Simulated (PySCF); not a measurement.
# PtO₂⁻: quartet, from a linear start

Aim: relax PtO₂⁻ as a quartet from a hand-made linear geometry, check by its vibrations whether the end is a minimum, and collect its spectrum and constants.

Computed with PySCF 2.14.0. Level: B3LYP, basis Pt def2-SVPD with ECP60, O def2-SVPD, scalar-relativistic core potentials, no spin–orbit coupling, density fitting.

**1. Where the work starts**

3 atoms, charge -1, spin multiplicity 4.

Bond lengths: Pt1–O2 1.690 Å, Pt1–O3 1.690 Å. Angles: O2–Pt1–O3 180.0°.

Coordinates in bohr (charge -1 multiplicity 4):
```
Pt    0.0000    0.0000    0.0000
O     0.0000    0.0000    3.1936
O     0.0000    0.0000   -3.1936
```

**2. Relaxing the quartet from the linear start**

One driver script runs all steps and calls PySCF; scf.py shows how it sets up the SCF of each step. The optimiser is the driver's own. Before each start the driver seeks the lowest SCF state from one or more starting densities and follows internal instabilities, so scf.py alone need not reach the same state.

The program finds D∞h symmetry in the start, which this walk keeps.

Contents of scf.py:

```python
from pyscf import gto, scf, dft
mol = gto.M(atom='''
Pt     0.000000     0.000000     0.000000
O      0.000000     0.000000     1.690000
O      0.000000     0.000000    -1.690000''',
    basis={'Pt': 'def2-SVPD', 'O': 'def2-SVPD'},
    ecp={'Pt': 'def2-SVPD'},
    charge=-1, spin=3)
mf = dft.UKS(mol, xc='B3LYP')
mf.grids.atom_grid = (50, 194)
aux = {'Pt': 'def2-universal-JKFIT', 'O': 'def2-universal-JKFIT'}
mf = mf.density_fit(auxbasis=aux)
mf.kernel()
```

Energy and gradient, step by step:

| step | energy (Eh) | change (kJ/mol) | largest symmetric gradient (Eh/bohr) |
| --- | --- | --- | --- |
| 0 | -269.648034 | 0.00 | 0.16284 |
| 1 | -269.687152 | -102.71 | 0.02092 |
| 2 | -269.688349 | -105.85 | 0.00855 |
| 3 | -269.688564 | -106.41 | 0.00101 |
| 4 | -269.688567 | -106.42 | 0.00004 |

The walk took 6.4 s on 4 threads, shared host.

End point (D∞h, 4 steps, 106.4 kJ/mol gained): Pt–O 1.843 Å (×2); O–Pt–O 180.0°.

**3. Vibrations and properties at this point**

The point is checked on the finer grid, and tightened if its gradient asks for it. The Hessian and the dipole derivatives come from central differences of analytic gradients, with steps of 0.01 bohr.

Changes to scf.py since step 2:

```diff
@@ -3,3 +3,3 @@
-Pt     0.000000     0.000000     0.000000
-O      0.000000     0.000000     1.690000
-O      0.000000     0.000000    -1.690000''',
+Pt     0.000000    -0.000000    -0.000000
+O     -0.000000     0.000000     1.842615
+O      0.000000    -0.000000    -1.842615''',
@@ -10 +10 @@
-mf.grids.atom_grid = (50, 194)
+mf.grids.atom_grid = (75, 302)
```

This SCF starts from the last density.

SCF at the final geometry:

```text
init E= -269.688495371004
[... the frontier-level lines of each cycle are left out ...]
cycle= 1 E= -269.688495370953  delta_E= 5.1e-11  |g|= 1.16e-05  |ddm|= 1.18e-05
cycle= 2 E= -269.688495370471  delta_E= 4.82e-10  |g|= 3.56e-05  |ddm|= 3.52e-05
cycle= 3 E= -269.688495371009  delta_E= -5.38e-10  |g|= 5.6e-07  |ddm|= 2.62e-05
cycle= 4 E= -269.68849537101  delta_E= -9.09e-13  |g|= 2.89e-07  |ddm|= 6.78e-07
Extra cycle  E= -269.68849537101  delta_E=    0  |g|= 1.53e-06  |ddm|= 1.21e-06
converged SCF energy = -269.68849537101  <S^2> = 3.7786869  2S+1 = 4.0143178
```

The whole step took 14 s.

Geometry: D∞h; Pt–O 1.843 Å (×2); O–Pt–O 180.0°.

Modes, for the most abundant isotopes:

```tsv
symmetry	ω (cm⁻¹)	IR (km/mol)
πu	415i	1378
σu+	692	305
σg+	765	0.0
```

With 2 modes imaginary (up to 415i cm⁻¹) this point is a saddle.

Constants and moments:

```
Dipole moment about the centre of mass                          : 0.00 D
Highest occupied level                                          : -0.84 eV
Lowest empty level                                              : 0.01 eV
Rotational constants                                            : 0.1552 cm⁻¹
Zero-point energy (real modes)                                  : 8.7 kJ/mol
Principal polarisabilities                                      : 99.3, 99.3, 106.4 bohr³
Principal traceless quadrupole moments about the centre of mass : -23.46, 11.73, 11.73 D Å
Spin squared ⟨S²⟩                                               : 3.779
```

Populations by atom (charges in e):

| atom | Mulliken | Löwdin | polar tensor | spin (Mulliken) | Mayer order to Pt1 |
| --- | --- | --- | --- | --- | --- |
| Pt1 | 0.76 | 0.57 | 3.06 | 1.72 | – |
| O2,3 | -0.88 | -0.78 | -2.03 | 0.64 | 1.05 |

Mulliken populations on Pt1 (outside its core potential): s 2.76, p 6.13, d 8.30, f 0.04.

**4. Downhill along the imaginary mode**

The atoms are moved a little along the softest imaginary mode and relaxed again.

The program finds C2v symmetry in the start, which this walk keeps. The walk stops when the largest gradient is under 0.0003 Eh/bohr and the energy has settled too.

Changes to scf.py since step 3:

```diff
@@ -3,3 +3,3 @@
-Pt     0.000000    -0.000000    -0.000000
-O     -0.000000     0.000000     1.842615
-O      0.000000    -0.000000    -1.842615''',
+Pt     0.019599    -0.001890     0.000000
+O     -0.119446     0.011517     1.842615
+O     -0.119446     0.011517    -1.842615''',
@@ -10 +10 @@
-mf.grids.atom_grid = (75, 302)
+mf.grids.atom_grid = (50, 194)
```

Energy and gradient, step by step:

| step | energy (Eh) | change (kJ/mol) | largest symmetric gradient (Eh/bohr) |
| --- | --- | --- | --- |
| 0 | -269.690771 | 0.00 | 0.00930 |
| 1 | -269.691948 | -3.09 | 0.00645 |
| 2 | -269.692489 | -4.51 | 0.00264 |
| 3 | -269.692653 | -4.94 | 0.00233 |
| 4 | -269.692676 | -5.00 | 0.00018 |
| 5 | -269.692676 | -5.00 | 0.00000 |

The walk took 9.6 s.

Geometry (Å) and forces (eV/Å) at some steps:

```
step 0
Pt   0.020  -0.002   0.000   0.478  -0.046   0.000
O   -0.119   0.012   1.843  -0.239   0.023   0.249
O   -0.119   0.012  -1.843  -0.239   0.023  -0.249
step 1
Pt   0.067  -0.006   0.000   0.332  -0.032   0.000
O   -0.143   0.014   1.847  -0.166   0.016  -0.011
O   -0.143   0.014  -1.847  -0.166   0.016   0.011
step 3
Pt   0.146  -0.014   0.000  -0.065   0.004   0.000
O   -0.183   0.018   1.834   0.032  -0.002  -0.120
O   -0.183   0.018  -1.834   0.032  -0.002   0.120
step 5
Pt   0.142  -0.014   0.000   0.000  -0.003   0.000
O   -0.181   0.017   1.831   0.000   0.001   0.000
O   -0.181   0.017  -1.831   0.000   0.001   0.000
```

After 5 steps and 5.0 kJ/mol it ends at C2v: Pt–O 1.859 Å (×2); O–Pt–O 159.9°.

**5. Vibrations and properties at this point**

As before: finer grid, then central differences.

Changes to scf.py since step 4:

```diff
@@ -3,3 +3,3 @@
-Pt     0.019599    -0.001890     0.000000
-O     -0.119446     0.011517     1.842615
-O     -0.119446     0.011517    -1.842615''',
+Pt     0.045064    -0.004345     0.000000
+O     -0.277468     0.026752     1.830345
+O     -0.277468     0.026752    -1.830345''',
@@ -10 +10 @@
-mf.grids.atom_grid = (50, 194)
+mf.grids.atom_grid = (75, 302)
```

Log of the central SCF (cycles and frontier levels):

```text
init E= -269.692682868935
[... the frontier-level lines of each cycle are left out ...]
cycle= 1 E= -269.69268286888  delta_E= 5.53e-11  |g|= 1.33e-05  |ddm|= 1.76e-05
cycle= 2 E= -269.692682867849  delta_E= 1.03e-09  |g|= 5.08e-05  |ddm|= 5.63e-05
cycle= 3 E= -269.692682868963  delta_E= -1.11e-09  |g|= 9.01e-07  |ddm|= 4.47e-05
cycle= 4 E= -269.692682868975  delta_E= -1.21e-11  |g|= 8.45e-07  |ddm|= 1.22e-05
Extra cycle  E= -269.692682868988  delta_E= -1.31e-11  |g|= 8.92e-07  |ddm|= 6.8e-06
converged SCF energy = -269.692682868988  <S^2> = 3.7836104  2S+1 = 4.0167701
```

The whole step took 17 s.

Geometry: C2v; Pt–O 1.859 Å (×2); O–Pt–O 159.9°.

Modes, for the most abundant isotopes:

| symmetry | ω (cm⁻¹) | IR (km/mol) | μ (u) |
| --- | --- | --- | --- |
| a1 | 174 | 10.8 | 18.25 |
| b2 | 605 | 90.0 | 18.30 |
| a1 | 706 | 0.1 | 16.09 |

Every mode is real; the point is a minimum.

Properties at this point:

| Item | Value |
| --- | --- |
| Dipole moment about the centre of mass | 1.74 D |
| Highest occupied level | -1.06 eV |
| Lowest empty level | 0.37 eV |
| Rotational constants | 5.843, 0.1573, 0.1532 cm⁻¹ |
| Zero-point energy | 8.9 kJ/mol |
| Principal polarisabilities | 45.4, 58.5, 99.2 bohr³ |
| Principal traceless quadrupole moments about the centre of mass | -18.09, 7.81, 10.27 D Å |
| Entropy at 298.15 K and 1 bar (electronic part: spin only) | 287.3 J/(mol K) |
| Heat capacity Cp at 298.15 K | 48.8 J/(mol K) |
| Enthalpy at 298.15 K above 0 K | 12.20 kJ/mol |
| Rotational symmetry number | 2 |
| Spin squared ⟨S²⟩ | 3.784 |

Populations by atom (charges in e):

```
atom  Mulliken  Löwdin  polar tensor  spin (Mulliken)  Mayer order to Pt1
 Pt1      0.48    0.47          0.23             1.33                   –
O2,3     -0.74   -0.73         -0.61             0.84                1.17
```

Outer orbital energies (eV). α occupied: -4.50, -3.94, -3.56, -3.04, -2.87, -1.96, -1.21, -1.06; empty: 4.38, 4.90, 4.91, 5.09. β occupied: -5.90, -4.33, -4.19, -2.59, -2.52, -2.38, -1.64, -1.64; empty: 0.37, 2.41, 2.77, 4.73.

Mulliken populations on Pt1 (outside its core potential): s 3.14, p 6.09, d 8.25, f 0.04.

**6. All stationary points**

| spin | group | bonds | imaginary modes (cm⁻¹) | ΔE (kJ/mol) | with zero-point energy |
| --- | --- | --- | --- | --- | --- |
| quartet | C2v | Pt–O 1.859 Å (×2) | none | 0.0 | 0.0 |
| quartet | D∞h | Pt–O 1.843 Å (×2) | 415i, 415i | 11.0 | – |

**7. Outcome**

| quantity | value |
| --- | --- |
| minimum | quartet, C2v |
| geometry | Pt–O 1.859 Å (×2); O–Pt–O 159.9° |
| wavenumbers (cm⁻¹) | 174 (a1), 605 (b2), 706 (a1) |
| dipole moment (centre of mass) | 1.74 D |
| highest occupied, lowest empty level (either spin) | -1.06, 0.37 eV |
| polar-tensor charge of Pt1 | +0.23 e |
| zero-point energy | 8.9 kJ/mol |
| entropy at 298.15 K | 287.3 J/(mol K) |
| ⟨S²⟩ | 3.784 |

What this shows: The linear start (D∞h) ends in a minimum of C2v symmetry, after a first stop at a second-order saddle point 11.0 kJ/mol higher, from which it was pushed off along an imaginary mode. In the infrared the band at 605 cm⁻¹ (b2, stretch) leads. Other starts or spin states, not run here, may lie lower. One determinant may miss the lowest occupation of an open d or f shell. A two-component treatment could change these values noticeably.

The search up to here took 55 s on 4 threads, shared host.
